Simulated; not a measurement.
# In8Se8 sheet: levels of theory, part 2 of 2

Aim: for In8Se8 sheet, compare levels of theory; the runs are relaxing the atoms and single point.

DFT LDA, scalar-relativistic, plane waves, PAW, and further levels as typed in the inputs. The steps go on from the part before.

### 3 Single point

It takes the final geometry of step 2.

input.yaml

```yaml
crystal:
  lattice:
    - [4.04, 0.0, 0.0]
    - [-2.02, 3.4641016151, 0.0]
    - [0.0, 0.0, 84.4799999969]
  atoms:
    - { symbol: Se, position: [0.338081601, 0.676163202, 0.1123879251] }
    - { symbol: In, position: [0.0035481484, 0.0070962968, 0.1270168813] }
    - { symbol: In, position: [0.0034825623, 0.0069651246, 0.1594930635] }
    - { symbol: Se, position: [0.3380814382, 0.6761628763, 0.1741843361] }
    - { symbol: Se, position: [0.0017140862, 0.0034281724, 0.2075730502] }
    - { symbol: In, position: [0.6671445776, 0.3342891552, 0.2222379403] }
    - { symbol: In, position: [0.6673213625, 0.3346427249, 0.254727118] }
    - { symbol: Se, position: [0.0019131132, 0.0038262263, 0.2694109271] }
    - { symbol: Se, position: [0.6659419198, 0.3318838397, 0.3028045762] }
    - { symbol: In, position: [0.3313830702, 0.6627661403, 0.3174732213] }
    - { symbol: In, position: [0.3315414162, 0.6630828324, 0.3499609774] }
    - { symbol: Se, position: [0.6661310049, 0.3322620097, 0.3646402291] }
    - { symbol: Se, position: [0.3297908032, 0.6595816064, 0.3980343981] }
    - { symbol: In, position: [-0.0047719102, -0.0095438203, 0.4127129629] }
    - { symbol: In, position: [-0.0045808984, -0.0091617969, 0.4451821137] }
    - { symbol: Se, position: [0.3299443718, 0.6598887436, 0.4598117948] }
  periodic: [true, true, false]
scf:
  occupations: { method: gaussian, width: 0.01 }
  n_extra_bands: 6
output:
  eigenvalues: true
  eigenstates: { kpoints: [[0.0, 0.0, 0.0]], top_band: c3, e_range: [-3, 4] }
kpoints:
  mp_grid: { grid: [10, 10, 1] }
hamiltonian:
  xc: lda
```

Run with:

```
$ dft run input.yaml --threads 8 --pin off --max-ram 24576MiB --backend cpu --events-out ev --progress --plain --runs-dir out
```

The program printed, shortened:

```text
Warning: RAYON_NUM_THREADS=8 ignored (pool sized by the plan → 8); use --threads N
scf.n_extra_bands = 6 over 116 filled bands (N_el = 232.0): the run solves 122 bands
[...]
Pseudopotentials: kind: paw
Pseudopotential: Se, paw, valence charge 16, recommended cutoff 420 eV (normal), Se.paw
Pseudopotential: In, paw, valence charge 13, recommended cutoff 420 eV (normal), In.paw
Functional definition: SPW92
[...]
Crystal: 16 atoms, lattice volume = 1182.295 Å³
Basis set: ecut = 420 eV, 23231 PW (Γ)
Bands: 122, of which v1, the nominal top of the filled ones, is band 116 counted from 1 (115 counted from 0)
Symmetry: 2 space group operations
Space group: Cm (ITA 8), of the structure as read, at distance tolerance 1.1e-4 Å
k-points: 31 of 100 (time reversal used)
[...]
SCF iter   1: F=—  HF=-86730.899324 eV  |F-HF|=—  |Δ(HF+E_count)|=         —  Δρ=4.29e-3  dr2=3.04e-1  ethr=1.77e-3  ⟨swp⟩=9.3  Hψ=19395  notcnv=0
[...]
SCF iter  13: F=-86730.821952 eV  HF=-86730.821952 eV  |F-HF|=8.08e-8  |Δ(HF+E_count)|=   2.30e-8  Δρ=9.17e-7  dr2=8.36e-8  ethr=4.31e-11  ⟨swp⟩=10.5  Hψ=14753  notcnv=0
[...]
NSCF: frozen V_eff on 1 k-points
SCF converged after 13 iterations
Free energy (F): -86730.821952 eV
[...]
E sigma→0 (E₀):  -86730.821952 eV
Fermi energy:    -5.272948 eV
[...]
--- Band table (eV; the first three rows and the last of 31) ---
[...]
```

Run time: 1.7 min. Hardware: 8 threads of Intel Xeon Platinum 8259CL at 2.50GHz (Skylake/Cascade Lake), shared host; peak memory 7.1 GiB.

### 4 Single point: r2SCAN

It takes the final geometry of step 2.

input.yaml, as its differences from that of step 3:

```diff
@@ -32,2 +32,2 @@
 hamiltonian:
-  xc: lda
+  xc: r2scan
```

Run with:

```
$ dft run input.yaml --threads 8 --pin off --max-ram 24576MiB --backend cpu --events-out ev --progress --plain --runs-dir out
```

The program printed, shortened:

```text
Warning: RAYON_NUM_THREADS=8 ignored (pool sized by the plan → 8); use --threads N
scf.n_extra_bands = 6 over 116 filled bands (N_el = 232.0): the run solves 122 bands
[...]
Pseudopotentials: kind: paw
Pseudopotential: Se, paw, valence charge 16, recommended cutoff 500 eV (meta_gga), Se.paw
Pseudopotential: In, paw, valence charge 13, recommended cutoff 500 eV (meta_gga), In.paw
Functional definition: r2SCAN
[...]
Crystal: 16 atoms, lattice volume = 1182.295 Å³
Basis set: ecut = 500 eV, 30267 PW (Γ), exchange–correlation on 120×120×2500 points (64 copies of the dense FFT grid, shifted against one another)
Bands: 122, of which v1, the nominal top of the filled ones, is band 116 counted from 1 (115 counted from 0)
Symmetry: 2 space group operations
Space group: Cm (ITA 8), of the structure as read, at distance tolerance 1.1e-4 Å
k-points: 31 of 100 (time reversal used)
[...]
SCF iter   1: F=—  HF=-88730.110500 eV  |F-HF|=—  |Δ(HF+E_count)|=         —  Δρ=3.63e-3  dr2=1.32e-1  dr2_τ=6.70e-2  ethr=1.77e-3  ⟨swp⟩=9.6  Hψ=19672  notcnv=0
[...]
SCF iter  10: F=-88730.169325 eV  HF=-88730.169325 eV  |F-HF|=2.76e-8  |Δ(HF+E_count)|=   4.77e-7  Δρ=2.54e-6  dr2=9.08e-8  dr2_τ=3.92e-9  ethr=4.31e-11  ⟨swp⟩=10.6  Hψ=18577  notcnv=0
[...]
NSCF: frozen V_eff on 1 k-points
SCF converged after 10 iterations
Free energy (F): -88730.169325 eV
[...]
E sigma→0 (E₀):  -88730.169325 eV
Fermi energy:    -5.013076 eV
[...]
--- Band table (eV; the first three rows and the last of 31) ---
[...]
```

Wall time 2.7 min (8 threads of Intel Xeon Platinum 8259CL at 2.50GHz (Skylake/Cascade Lake), shared host); peak memory 11 GiB.

### 5 Results

What follows sums up all 2 parts.

| step | level | energy above the lowest (eV) | gap on the mesh (eV) | time |
| --- | --- | --- | --- | --- |
| 2 | LDA | 0.000 | 0.38 | 12 min |
| 3 | LDA | 0.000 | 0.38 | 1.7 min |
| 4 | r2SCAN | n/a | 0.98 | 2.7 min |

Energies compare only among runs of one formula, size, charge, level and basis; each such set counts from its lowest member.

The gap on the mesh runs from 0.38 eV with LDA to 0.98 eV with r2SCAN.

The gaps are Kohn-Sham values of a semilocal functional, not quasiparticle or optical gaps. Such gaps usually fall short of the measured ones. Spin-orbit coupling is left out, though the cell holds In; it can move the gap.
